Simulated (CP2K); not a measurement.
# GeH3O3 (SMILES [OH][Ge]([OH])[OH]): PM6

What is the vertical ionisation energy of GeH3O3 at PM6? 

The results are computed with CP2K 2026.2.

3 further runs of the same task are left out: 1 that didn't finish, 2 set aside as unsound or not needed.

### Step 1. The system as given

GeH3O3: 7 atoms, total charge 0, spin state doublet. As SMILES, `[OH][Ge]([OH])[OH]`. The coordinates come from a PBE0-D4/def2-TZVP relaxation. This is one conformer, not always the lowest.

Bond lengths: O1–Ge2 1.778 Å, Ge2–O3 1.778 Å, Ge2–O4 1.778 Å, O1–H5 0.962 Å, O3–H6 0.962 Å, O4–H7 0.962 Å. Angles: O1–Ge2–O3 106.7°, O1–Ge2–O4 106.7°, O3–Ge2–O4 106.7°, Ge2–O1–H5 112.6°, Ge2–O3–H6 112.6°, Ge2–O4–H7 112.6°.

### Step 2. The energy at PM6

Contents of molecule.xyz:

```xyz
7

O     -1.386500     0.798200    -0.370800
Ge     0.328700     0.369000    -0.186000
O      0.588300     0.035800     1.540700
O      0.565000    -1.170000    -1.043900
H     -1.665900     1.479800     0.247600
H      1.412900    -0.430200     1.707700
H      0.218600    -1.150500    -1.940900
```

Contents of gas.inp:

```
&global
   project_name gas
   run_type ENERGY
   print_level MEDIUM
&end global

&force_eval
   method Quickstep
   &dft
      multiplicity 2
      unrestricted_kohn_sham T
      &qs
         method PM6
         eps_default 1.0E-10
         &se
            &coulomb
               cutoff [angstrom] 50
               rc_range [angstrom] 0
            &end coulomb
            &exchange
               cutoff [angstrom] 50
               rc_range [angstrom] 0
            &end exchange
         &end se
      &end qs
      &poisson
         periodic NONE
         poisson_solver ANALYTIC
      &end poisson
      &scf
         scf_guess ATOMIC
         eps_scf 1.0E-06
         max_scf 80
         added_mos 2
         &diagonalization
            algorithm STANDARD
         &end diagonalization
         &mixing
            method DIRECT_P_MIXING
            alpha 0.4
         &end mixing
      &end scf
      &print
         &moments
            periodic F
            reference COM
            max_moment 1
         &end moments
         &mo ON
            energies T
            occupation_numbers T
            ndigits 6
            &each
               qs_scf 0
            &end each
            add_last NUMERIC
         &end mo
         &hirshfeld OFF
         &end hirshfeld
      &end print
   &end dft
   &subsys
      &cell
         abc 15.1 14.6 15.6
         periodic NONE
      &end cell
      &topology
         coord_file_name molecule.xyz
         coord_file_format XYZ
         &center_coordinates
         &end center_coordinates
      &end topology
   &end subsys
&end force_eval
```

On the command line:

```
$ OMP_NUM_THREADS=1 cp2k.psmp -i gas.inp -o gas.out
```

The program printed:

```text
CP2K| version string:                                       CP2K version 2026.2
[...]
 GLOBAL| Method name                                                        CP2K
[...]
 GLOBAL| Run type                                                         ENERGY
[...]
                             - Atoms:                                          7
[...]
                             - Spherical basis functions:                     19
[...]
 Number of electrons:                                                         13
[...]
     1 P_Mix/Diag. 0.40E+00    0.0     0.39019031       -31.8733702867 -3.19E+01
[...]
    16 DIIS/Diag.  0.15E-06    0.0     0.00000029       -36.6108500488 -1.52E-11
  *** SCF run converged in    16 steps ***
  Core-core repulsion energy [eV]:                           1365.68149799498315
  Core Hamiltonian energy [eV]:                             -1710.90150650872056
  Two-electron integral energy [eV]:                        -1302.02377095748329
  Electronic energy [eV]:                                   -2361.91339198746209
  Total energy [eV]:                                         -996.23189399247917
  Atomic reference energy [eV]:                               990.20245060144168
  Heat of formation [kcal/mol]:                              -139.04227873504166
[...]
 SE_DIPOLE| Moment [Debye]         -1.87188476      -2.21508663       1.04977025
 SE_DIPOLE| Derivative [a.u.]       0.00000000       0.00000000       0.00000000
 ENERGY| Total FORCE_EVAL ( QS ) energy [hartree]            -36.610850048791164
[...]
```

Wall time 0.22 s (1 thread of Arm Neoverse V2, shared host).

### Step 3. The singlet cation at the same level

molecule.xyz is that of step 2.

Contents of job.inp:

```
&GLOBAL
 PROJECT_NAME job
 RUN_TYPE ENERGY
 PRINT_LEVEL MEDIUM
&END GLOBAL
&FORCE_EVAL
 METHOD QUICKSTEP
 &DFT
  CHARGE 1
  &QS
   METHOD PM6
   EPS_DEFAULT 1.0E-10
   &SE
    &COULOMB
     CUTOFF [angstrom] 50
     RC_RANGE [angstrom] 0
    &END COULOMB
    &EXCHANGE
     CUTOFF [angstrom] 50
     RC_RANGE [angstrom] 0
    &END EXCHANGE
   &END SE
  &END QS
  &POISSON
   PERIODIC NONE
   POISSON_SOLVER ANALYTIC
  &END POISSON
  &SCF
   SCF_GUESS ATOMIC
   EPS_SCF 1.0E-06
   MAX_SCF 40
   &OT
    MINIMIZER DIIS
    PRECONDITIONER FULL_SINGLE_INVERSE
   &END OT
   &OUTER_SCF
    EPS_SCF 1.0E-06
    MAX_SCF 8
   &END OUTER_SCF
  &END SCF
  &PRINT
   &MOMENTS
    PERIODIC F
    REFERENCE COM
    MAX_MOMENT 1
   &END MOMENTS
   &MO_CUBES
    NLUMO 3
    NHOMO -1
    WRITE_CUBE F
   &END MO_CUBES
   &HIRSHFELD OFF
   &END HIRSHFELD
  &END PRINT
 &END DFT
 &SUBSYS
  &CELL
   ABC 15.1 14.6 15.6
   PERIODIC NONE
  &END CELL
  &TOPOLOGY
   COORD_FILE_NAME molecule.xyz
   COORD_FILE_FORMAT XYZ
   &CENTER_COORDINATES
   &END CENTER_COORDINATES
  &END TOPOLOGY
 &END SUBSYS
&END FORCE_EVAL
```

On the command line:

```
$ OMP_NUM_THREADS=1 cp2k.psmp -i job.inp > job.out 2>&1
```

The program printed:

```text
CP2K| version string:                                       CP2K version 2026.2
[...]
 GLOBAL| Method name                                                        CP2K
[...]
 GLOBAL| Run type                                                         ENERGY
[...]
                             - Atoms:                                          7
[...]
                             - Spherical basis functions:                     19
[...]
 Number of electrons:                                                         24
[...]
     1 OT DIIS     0.80E-01    0.0     0.39641206       -31.4552067071 -3.15E+01
[...]
     7 OT DIIS     0.80E-01    0.0     0.00000056       -36.3009786933 -1.59E-10
  *** SCF run converged in     7 steps ***
  Core-core repulsion energy [eV]:                           1365.68149799498315
  Core Hamiltonian energy [eV]:                             -1670.69324351576347
  Two-electron integral energy [eV]:                        -1365.57624014319617
  Electronic energy [eV]:                                   -2353.48136358736156
  Total energy [eV]:                                         -987.79986559237852
  Atomic reference energy [eV]:                               990.20245060144168
  Heat of formation [kcal/mol]:                                55.40493091142603
[...]
 SE_DIPOLE| Moment [Debye]         -2.68387515      -3.17623863       1.50550355
 SE_DIPOLE| Derivative [a.u.]       0.00000000       0.00000000       0.00000000
 *** WARNING in qs_scf_post_se.F:140 :: Printing of MO cube files not ***
 *** implemented for Semi-Empirical method.                           ***
 ENERGY| Total FORCE_EVAL ( QS ) energy [hartree]            -36.300978693311791
[...]
```

Run time: 0.44 s. Hardware: 1 thread of Arm Neoverse V2, shared host.

### Step 4. Results

Level: PM6.

| quantity | value |
| --- | --- |
| doublet GeH3O3: total energy | -36.61085 Eh |
| doublet GeH3O3: dipole moment | 3.08 D |
| doublet GeH3O3: HOMO energy (highest over α and β) | -8.52 eV |
| doublet GeH3O3: LUMO energy (lowest over α and β) | -1.84 eV |
| doublet GeH3O3: heat of formation | -139.0 kcal/mol |
| singlet cation: total energy | -36.30098 Eh |
| singlet cation: heat of formation | 55.4 kcal/mol |
| vertical ionisation energy (to the singlet cation) | 8.432 eV |

In words: Removing an electron at fixed nuclei costs 8.43 eV (814 kJ/mol). Only the singlet of the ionised species was computed; a triplet could lie lower.
